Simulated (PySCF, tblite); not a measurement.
# C4H13FGeN2: geometry, infrared bands and NMR shifts

Aim: predict the infrared bands and NMR shifts of C4H13FGeN2 (`CC[CH2][Ge@@]([NH2])([F])[NH]C`).

Programs: tblite 0.8.0 and PySCF 2.14.0, with density-fitted response routines of our own. Each step states its level of theory. These are calculated values for one molecule in the gas phase, unless marked as measured. Atoms count from 0, in the outputs and in this text.

### 1 The molecule as given

21 atoms, charge 0, multiplicity 1; geometry from: force field or distance geometry start.

Bonds of the start (Å): C0–C1 1.53, C1–C2 1.53, C2–Ge3 1.95, Ge3–N4 1.87, Ge3–F5 1.76, Ge3–N6 1.87, N6–C7 1.46, C0–H8 1.11, C0–H9 1.11, C0–H10 1.11, C1–H11 1.12, C1–H12 1.09, C2–H13 1.10, C2–H14 1.13, N4–H15 1.04, N4–H16 1.04, N6–H17 1.05, C7–H18 1.11, C7–H19 1.11, C7–H20 1.12.

### 2 Optimising the geometry with GFN2-xTB

The job: settings as JSON, then the geometry in Å.

```
{"job": {"kind": "relax", "xc": "GFN2-xTB", "basis": "xTB"}, "charge": 0, "multiplicity": 1}
C      2.856100     0.877300    -0.415400
C      1.557500     0.064000    -0.468000
C      0.676100     0.370600     0.743200
Ge    -0.980400    -0.662500     0.649100
N     -0.576100    -2.481500     0.857200
F     -2.048200    -0.177200     1.962600
N     -1.833600    -0.396800    -0.990500
C     -2.253500     0.997500    -1.080200
H      3.482800     0.627400    -1.292800
H      3.415900     0.650300     0.514000
H      2.610000     1.964000    -0.443800
H      1.820700    -1.023700    -0.453600
H      1.015100     0.290700    -1.390800
H      1.198000     0.127000     1.683400
H      0.399100     1.461600     0.748200
H     -0.052000    -2.762400     0.005500
H     -1.482700    -2.990500     0.830600
H     -2.695200    -1.000600    -0.980200
H     -2.800000     1.147900    -2.036800
H     -1.371300     1.667600    -1.072900
H     -2.947100     1.266100    -0.244800
```

On the command line:

```
> OMP_NUM_THREADS=1 python probes_run.py task.json out
```

One launch serves the whole session: the jobs run in the order shown.

The log of the run:

```text
step      E/eV     max force
  0    -754.54027    1.300
  1    -754.69184    0.774
  2    -754.75120    0.561
  3    -754.77275    0.367
  4    -754.78876    0.346
  5    -754.80427    0.297
  6    -754.82223    0.372
  7    -754.83839    0.342
  8    -754.84993    0.276
  9    -754.85720    0.241
 10    -754.86287    0.185
 11    -754.86816    0.157
 12    -754.87360    0.187
 13    -754.87915    0.214
 14    -754.88503    0.234
 15    -754.89107    0.198
 16    -754.89586    0.134
 17    -754.89867    0.135
 18    -754.90049    0.166
 19    -754.90216    0.176
 20    -754.90366    0.136
 21    -754.90468    0.065
 22    -754.90528    0.049
 23    -754.90580    0.077
 24    -754.90642    0.088
 25    -754.90710    0.064
 26    -754.90779    0.063
 27    -754.90857    0.079
 28    -754.90961    0.123
 29    -754.91086    0.127
 30    -754.91197    0.080
 31    -754.91277    0.055
 32    -754.91344    0.092
 33    -754.91419    0.119
 34    -754.91506    0.108
 35    -754.91593    0.066
 36    -754.91674    0.065
 37    -754.91760    0.092
 38    -754.91861    0.112
 39    -754.91956    0.085
 40    -754.92024    0.046
 41    -754.92075    0.056
 42    -754.92121    0.072
 43    -754.92166    0.061
 44    -754.92206    0.037
 45    -754.92239    0.035
 46    -754.92268    0.052
 47    -754.92294    0.051
 48    -754.92316    0.047
 49    -754.92336    0.033
 50    -754.92360    0.048
 51    -754.92393    0.064
 52    -754.92418    0.053
 53    -754.92447    0.035
 54    -754.92477    0.048
 55    -754.92516    0.076
 56    -754.92561    0.087
 57    -754.92606    0.070
 58    -754.92649    0.064
 59    -754.92688    0.053
 60    -754.92727    0.055
 61    -754.92749    0.047
 62    -754.92772    0.042
 63    -754.92800    0.045
 64    -754.92834    0.058
 65    -754.92866    0.047
 66    -754.92892    0.052
 67    -754.92910    0.059
 68    -754.92942    0.074
 69    -754.92975    0.053
 70    -754.93029    0.038
 71    -754.93041    0.037
 72    -754.93082    0.041
 73    -754.93105    0.043
 74    -754.93133    0.041
 75    -754.93153    0.074
 76    -754.93173    0.056
 77    -754.93195    0.037
 78    -754.93217    0.039
 79    -754.93234    0.056
 80    -754.93270    0.085
 81    -754.93310    0.098
 82    -754.93373    0.099
 83    -754.93449    0.061
 84    -754.93405    0.251
 85    -754.93534    0.049
 86    -754.93558    0.042
 87    -754.93610    0.102
 88    -754.93644    0.082
 89    -754.93717    0.055
 90    -754.93751    0.088
 91    -754.93773    0.059
 92    -754.93780    0.026
 93    -754.93796    0.060
 94    -754.93812    0.062
 95    -754.93843    0.059
 96    -754.93860    0.057
 97    -754.93898    0.047
 98    -754.93934    0.038
 99    -754.93969    0.034
100    -754.93977    0.118
101    -754.94003    0.070
102    -754.94034    0.049
103    -754.94060    0.056
104    -754.94085    0.070
105    -754.94104    0.062
106    -754.94132    0.060
107    -754.94172    0.042
108    -754.94099    0.230
109    -754.94231    0.044
110    -754.94263    0.042
111    -754.91715    1.042
112    -754.94308    0.047
113    -754.94338    0.046
114    -754.94421    0.152
115    -754.94461    0.063
116    -754.94489    0.054
117    -754.94445    0.334
118    -754.94594    0.079
119    -754.94632    0.039
120    -754.94638    0.214
121    -754.94690    0.069
122    -754.94715    0.062
123    -754.94802    0.109
124    -754.94837    0.036
125    -754.94877    0.043
126    -754.94961    0.093
127    -754.95060    0.055
128    -754.95126    0.088
129    -754.95189    0.067
130    -754.95237    0.054
131    -754.95281    0.077
132    -754.95304    0.080
133    -754.95333    0.056
134    -754.95361    0.050
135    -754.95386    0.035
136    -754.95403    0.021
137    -754.95403    0.086
138    -754.95425    0.023
139    -754.95435    0.022
140    -754.95454    0.021
141    -754.95463    0.032
142    -754.95479    0.053
143    -754.95496    0.047
144    -754.95516    0.034
145    -754.95529    0.034
146    -754.95542    0.028
147    -754.95546    0.074
148    -754.95562    0.034
149    -754.95569    0.029
150    -754.95583    0.024
151    -754.95589    0.018
152    -754.95605    0.024
153    -754.95616    0.025
154    -754.95624    0.024
155    -754.95631    0.016
156    -754.95640    0.022
157    -754.95646    0.037
158    -754.95657    0.038
159    -754.95664    0.027
160    -754.95673    0.023
161    -754.95680    0.025
162    -754.95697    0.036
163    -754.95714    0.047
164    -754.95731    0.044
165    -754.95746    0.046
166    -754.95762    0.028
167    -754.95780    0.052
168    -754.95802    0.038
169    -754.95830    0.033
170    -754.95854    0.036
171    -754.95879    0.031
172    -754.95902    0.032
173    -754.95921    0.035
174    -754.95937    0.032
175    -754.95947    0.024
176    -754.95953    0.022
177    -754.95958    0.017
178    -754.95961    0.015
179    -754.95965    0.013
180    -754.95970    0.017
181    -754.95975    0.017
182    -754.95979    0.015
183    -754.95983    0.013
184    -754.95988    0.017
185    -754.95994    0.022
186    -754.96002    0.020
187    -754.96011    0.021
188    -754.96019    0.020
189    -754.96030    0.026
190    -754.96041    0.029
191    -754.96046    0.043
192    -754.96051    0.036
193    -754.96059    0.016
194    -754.96064    0.013
195    -754.96073    0.024
196    -754.96081    0.020
197    -754.96088    0.015
198    -754.96092    0.018
199    -754.96095    0.011
200    -754.96097    0.011
201    -754.96100    0.014
202    -754.96104    0.014
203    -754.96108    0.016
204    -754.96114    0.017
205    -754.96121    0.017
206    -754.96128    0.017
207    -754.96136    0.015
208    -754.96142    0.014
209    -754.96147    0.012
210    -754.96150    0.012
211    -754.96154    0.013
212    -754.96158    0.010
```

Step by step: (not every step is listed)

| step | energy from step 0 (eV) | largest force (eV/Å) |
| --- | --- | --- |
| 0 | 0.0000 | 1.2996 |
| 1 | -0.1516 | 0.7739 |
| 2 | -0.2109 | 0.5607 |
| 3 | -0.2325 | 0.3667 |
| 4 | -0.2485 | 0.3463 |
| 5 | -0.2640 | 0.2968 |
| 6 | -0.2820 | 0.3718 |
| 7 | -0.2981 | 0.3419 |
| 8 | -0.3097 | 0.2756 |
| 27 | -0.3683 | 0.0785 |
| 46 | -0.3824 | 0.0517 |
| 65 | -0.3884 | 0.0474 |
| 84 | -0.3938 | 0.2508 |
| 103 | -0.4003 | 0.0562 |
| 122 | -0.4069 | 0.0618 |
| 141 | -0.4144 | 0.0323 |
| 160 | -0.4165 | 0.0230 |
| 179 | -0.4194 | 0.0127 |
| 198 | -0.4207 | 0.0185 |
| 207 | -0.4211 | 0.0152 |
| 208 | -0.4212 | 0.0138 |
| 209 | -0.4212 | 0.0121 |
| 210 | -0.4212 | 0.0117 |
| 211 | -0.4213 | 0.0132 |
| 212 | -0.4213 | 0.0095 |

Close pairs (by a distance rule), those that changed most:

```
  bond  before (Å)  after (Å)  change (Å)
Ge3–F5       1.761      1.836      +0.075
Ge3–N4       1.875      1.817      -0.058
Ge3–N6       1.867      1.817      -0.051
N6–H17       1.052      1.011      -0.041
C2–H14       1.126      1.091      -0.035
N4–H16       1.040      1.010      -0.030
C2–Ge3       1.955      1.984      +0.029
N4–H15       1.039      1.011      -0.028
```

The end geometry stands in the next job.

### 3 Infrared spectrum with GFN2-xTB

The job: settings as JSON, then the geometry in Å.

```
{"job": {"kind": "ir", "xc": "GFN2-xTB", "basis": "xTB"}, "charge": 0, "multiplicity": 1}
C      2.919531     0.958923    -0.325188
C      1.640164     0.146501    -0.484940
C      0.746524     0.274934     0.741923
Ge    -0.947643    -0.736421     0.535060
N     -0.751171    -2.542318     0.525475
F     -1.944147    -0.317450     2.019508
N     -1.908333    -0.312915    -0.947666
C     -2.362940     1.039445    -1.232080
H      3.548352     0.855170    -1.206263
H      3.482726     0.619250     0.541560
H      2.688524     2.013772    -0.190366
H      1.889003    -0.904638    -0.642907
H      1.097025     0.490158    -1.367405
H      1.262282    -0.097236     1.628184
H      0.505770     1.322027     0.928731
H     -1.600216    -3.079518     0.416488
H     -0.246821    -2.917981     1.316153
H     -2.623890    -0.985494    -1.187563
H     -2.608733     1.123655    -2.292541
H     -1.555963     1.735248    -1.007893
H     -3.238966     1.331829    -0.644361
```

The log of the run:

```text
mode    cm-1     km/mol
  1      34.0      0.29
  2      48.7      6.95
  3      64.0      1.87
  4      76.3      1.89
  5     106.8      3.51
  6     120.6     31.78
  7     137.9      5.17
  8     171.0      6.41
  9     179.1     14.48
 10     196.9     16.38
 11     231.8      0.15
 12     239.9      3.34
 13     286.2     10.62
 14     300.9     13.26
 15     384.3     99.00
 16     475.2    105.11
 17     527.6    218.23
 18     612.8    103.20
 19     635.9     41.62
 20     665.2    105.56
 21     710.9     32.02
 22     774.2    106.35
 23     834.5      6.12
 24     942.3      2.02
 25     996.5     15.73
 26    1048.3     25.50
 27    1075.9      7.00
 28    1092.0     35.87
 29    1111.3     14.88
 30    1119.4     25.92
 31    1209.0      1.66
 32    1212.9      0.30
 33    1270.9      0.29
 34    1317.8     29.07
 35    1338.7      1.93
 36    1415.0      1.20
 37    1417.9      3.31
 38    1456.3      1.62
 39    1484.9      6.10
 40    1488.2     26.16
 41    1491.0      5.62
 42    1497.5      2.00
 43    1502.0      3.90
 44    1504.8      1.92
 45    2919.1     56.20
 46    2958.8      9.46
 47    2970.4     48.09
 48    2973.1     55.63
 49    2975.6     23.00
 50    2985.5     26.84
 51    3009.8     30.56
 52    3028.5     52.52
 53    3032.6     45.26
 54    3039.1     34.85
 55    3400.8      4.70
 56    3423.5      1.07
 57    3448.9      0.57
```

The strongest bands and the atoms that carry them (share of the mass-weighted mode):

```csv
cm⁻¹,km/mol,atoms
384,99.0,"F5 74 %, Ge3 21 %"
475,105.1,"N6 40 %, H17 34 %"
528,218.2,"N4 54 %, H15 15 %, H16 14 %"
613,103.2,"H17 32 %, C2 23 %, N6 18 %"
665,105.6,"N4 34 %, H16 23 %, H15 23 %, Ge3 14 %"
774,106.3,"H16 38 %, H15 36 %, N4 11 %"
2919,56.2,H20 89 %
2973,55.6,"H12 41 %, H11 32 %, H13 16 %"
```

### 4 NMR shieldings: PBE0/pcSseg-1

Same as in step 3 but for these lines:

```diff
@@ -1,2 +1,2 @@
-{"job": {"kind": "ir", "xc": "GFN2-xTB", "basis": "xTB"}, "charge": 0, "multiplicity": 1}
+{"job": {"kind": "nmr", "xc": "PBE0", "basis": "pcSseg-1"}, "charge": 0, "multiplicity": 1}
 C      2.919531     0.958923    -0.325188
```

Method: GIAO PBE0/pcSseg-1 NMR shielding, non-relativistic, gas phase.

The log of the run:

```text
coarse grid: 75816 points
cycle   1  E = -2445.5638854568  dE = -1.685e-01  |g| = 1.187e+00  |ddm| = 4.040e+00
cycle   2  E = -2445.3877593394  dE =  1.761e-01  |g| = 1.591e+00  |ddm| = 1.731e+00
cycle   3  E = -2445.7309016593  dE = -3.431e-01  |g| = 2.068e-01  |ddm| = 1.165e+00
cycle   4  E = -2445.7364498421  dE = -5.548e-03  |g| = 8.519e-02  |ddm| = 1.895e-01
cycle   5  E = -2445.7376171366  dE = -1.167e-03  |g| = 1.427e-02  |ddm| = 6.685e-02
cycle   6  E = -2445.7376580500  dE = -4.091e-05  |g| = 4.430e-03  |ddm| = 1.299e-02
cycle   7  E = -2445.7376619733  dE = -3.923e-06  |g| = 1.074e-03  |ddm| = 4.109e-03
final grid: 161296 points
cycle   8  E = -2445.7376067913  dE =  2.664e-08  |g| = 1.364e-03  |ddm| = 3.347e-03
cycle   9  E = -2445.7376063911  dE =  4.002e-07  |g| = 1.912e-03  |ddm| = 2.914e-03
cycle  10  E = -2445.7376072336  dE = -8.425e-07  |g| = 1.269e-04  |ddm| = 1.652e-03
cycle  11  E = -2445.7376072370  dE = -3.422e-09  |g| = 3.577e-05  |ddm| = 1.263e-04
cycle  12  E = -2445.7376072372  dE = -1.783e-10  |g| = 3.444e-06  |ddm| = 2.299e-05
converged SCF energy = -2445.7376072372

GIAO shielding tensors (ppm)
atom      isotropic    diamagn.    paramagn.     s11        s22        s33       span
  0 C      166.631     245.244     -78.613    152.884    158.639    188.370     35.486
  1 C      165.459     248.947     -83.488    157.495    164.823    174.060     16.565
  2 C      164.781     256.475     -91.694    139.193    162.017    193.133     53.940
  3 Ge    1256.110    2757.660   -1501.550   1222.631   1249.250   1296.447     73.816
  4 N      244.068     319.816     -75.748    219.113    241.359    271.731     52.618
  5 F      313.034     478.022    -164.988    271.113    279.841    388.149    117.036
  6 N      231.802     326.150     -94.348    203.188    226.372    265.847     62.660
  7 C      153.813     243.720     -89.906    130.292    144.855    186.294     56.002
  8 H       30.316      27.431       2.884     25.381     27.337     38.229     12.849
  9 H       30.779      28.593       2.186     26.522     28.986     36.829     10.307
 10 H       30.775      29.121       1.654     26.544     29.166     36.615     10.071
 11 H       30.156      32.676      -2.520     23.744     31.771     34.953     11.210
 12 H       30.126      33.590      -3.464     23.362     32.312     34.703     11.341
 13 H       30.621      33.723      -3.101     25.563     30.485     35.816     10.253
 14 H       30.345      34.492      -4.147     25.624     30.297     35.113      9.490
 15 H       31.099      30.415       0.684     23.110     26.917     43.271     20.162
 16 H       31.217      31.834      -0.617     23.443     26.720     43.489     20.045
 17 H       31.279      32.826      -1.547     21.352     30.581     41.905     20.553
 18 H       28.763      28.272       0.492     23.617     26.006     36.667     13.050
 19 H       29.086      31.640      -2.554     23.765     28.739     34.755     10.990
 20 H       28.590      28.126       0.464     22.859     26.420     36.490     13.631
```

It took 94 s on 1 thread of AMD EPYC 7R43, shared host; peak memory 0.99 GiB.

Shifts follow as δ = σ(reference) − σ, with reference shieldings (ppm) from runs at the same level and on the same kind of geometry: ¹H TMS 31.72, ¹³C TMS 186.9, ¹⁹F CFCl3 170.9, ¹⁵N NH3 267.7, ⁷³Ge GeMe4 1331. The references are single molecules in the gas phase, so shifts against H2O, NH3, PH3, H3PO4 or CFCl3 are not on the usual liquid scales and can be off by tens of ppm. Atoms listed in one row are averaged.

```csv
atoms,environment,σ (ppm),δ (ppm)
C7,methyl carbon bonded to N,153.8,33.1
C2,sp3 CH2 bonded to Ge,164.8,22.1
C1,sp3 CH2,165.5,21.5
C0,methyl carbon,166.6,20.3
"H18, H19, H20",hydrogen on a methyl carbon bonded to N,28.81,2.90
H12,hydrogen on an sp3 CH2,30.13,1.59
H11,hydrogen on an sp3 CH2,30.16,1.56
H14,hydrogen on an sp3 CH2 bonded to Ge,30.34,1.37
H13,hydrogen on an sp3 CH2 bonded to Ge,30.62,1.10
"H8, H9, H10",hydrogen on a methyl carbon,30.62,1.09
"H15, H16",hydrogen on a nitrogen bonded to Ge,31.16,0.56
H17,"hydrogen on a nitrogen bonded to C, Ge",31.28,0.44
Ge3,"germanium bonded to C, F, 2 N",1256,75
N6,"nitrogen bonded to C, Ge, H",231.8,35.9
N4,"nitrogen bonded to Ge, 2 H",244.1,23.7
F5,fluorine bonded to Ge,313.0,-142.1
```

The run also stored atomic charges by several schemes (e):

```
atoms  Mulliken    IAO  Hirshfeld  ESP fit
   C0     -0.24  -0.42      -0.12    -0.43
   C1     -0.29  -0.24      -0.07     0.36
   C2     -0.54  -0.51      -0.14    -0.28
  Ge3      1.38   1.30       0.54     0.92
   N4     -0.68  -0.80      -0.32    -1.12
   F5     -0.53  -0.57      -0.32    -0.44
   N6     -0.77  -0.64      -0.25    -0.76
   C7     -0.09  -0.29      -0.07    -0.14
```

Mayer bond orders: C0–C1 1.06, C1–C2 1.00, C2–Ge3 0.93, Ge3–N4 0.94, Ge3–F5 0.76, Ge3–N6 0.88, N6–C7 0.97.

The fields below are evaluated on a grid from the run's orbitals.

Frontier orbitals at PBE0/pcSseg-1, with the share of their density that lies nearest to each atom:

| orbital | energy (eV) | lies on |
| --- | --- | --- |
| HOMO | -6.83 | N6 61 %; H20 9 %; H17 7 % |
| LUMO | 0.67 | H15, H16, H17 about 11 % each; Ge3 7 %; H13, H14 about 6 % each |

ELF in a plane through or near 7 of the atoms.

Ten even steps from '0' (0.00) to '9' (1.00):
```
0000000000000000000000000000
0000000000000000000000000000
0000000000000000000000000000
0000000000000024200000000000
0000000000000168648970000000
0000000000000158589993000000
0000000000000168568860000000
0000000016830036741000000000
0000010028981001210011000000
0000123237762001355799400000
0001799766397103863998400000
0002999733899402687521000000
0000576310599200034420000000
0000000000031000169994000000
0000000000000000179997000000
0000000000000000049994000000
0000000000000000000000000000
0000000000000000000000000000
0000000000000000000000000000
0000000000000000000000000000
```
The map spans 12.4 Å across and 11.5 Å up, centred on the molecule. Atoms in the plane (x, y in Å): N4 (1.2, 2.4), N6 (2.0, -0.4), H8 (-3.6, -0.7), H12 (-1.1, -0.9), H15 (2.2, 2.6), H17 (2.8, -0.1), H18 (2.4, -2.5).

On the surface of density 0.002 e/bohr³ the electrostatic potential runs from -1.85 V near F5 to 1.55 V near H15.

### 5 Outcome

| quantity | value |
| --- | --- |
| strongest single infrared mode (GFN2-xTB) | 528 cm⁻¹, 218 km/mol |
| zero-point energy (GFN2-xTB) | 107.2 kcal/mol |
| ¹³C shifts against TMS (PBE0/pcSseg-1) | 33.1, 22.1, 21.5, 20.3 ppm |
| ¹H shifts against TMS (PBE0/pcSseg-1, means over atoms taken as alike) | 2.90, 1.59, 1.56, 1.37, 1.10, 1.09, 0.56, 0.44 ppm |
| ⁷³Ge shifts against GeMe4 (PBE0/pcSseg-1) | 75 ppm |
| ¹⁵N shifts against NH3 (PBE0/pcSseg-1) | 35.9, 23.7 ppm |
| ¹⁹F shifts against CFCl3 (PBE0/pcSseg-1) | -142.1 ppm |
| surface potential, least and greatest | -1.85 V and 1.55 V |

The optimisation took 212 steps and gained 0.421 eV; among the close pairs (by a distance rule), Ge3–F5 changed most, from 1.761 to 1.836 Å. No mode is imaginary among the 57: a minimum at this level. The strongest single mode, at 528 cm⁻¹, moves mainly N4. GFN2-xTB is a fitted tight-binding method: band positions and strengths are rough. Its intensities can rank the bands wrongly. C7 (methyl carbon bonded to N) lies farthest downfield among carbon, at 33.1 ppm; deshielded by the electronegative neighbour. H18, H19, H20 (mean) (hydrogen on a methyl carbon bonded to N) lies farthest downfield among hydrogen, at 2.90 ppm; its carbon carries N, which withdraws density. At PBE0/pcSseg-1: The widest tensor belongs to F5: span 117 ppm, with a paramagnetic part of -165 ppm. Spin-orbit coupling is left out, which matters for shieldings and couplings at and beside the heavy atoms.
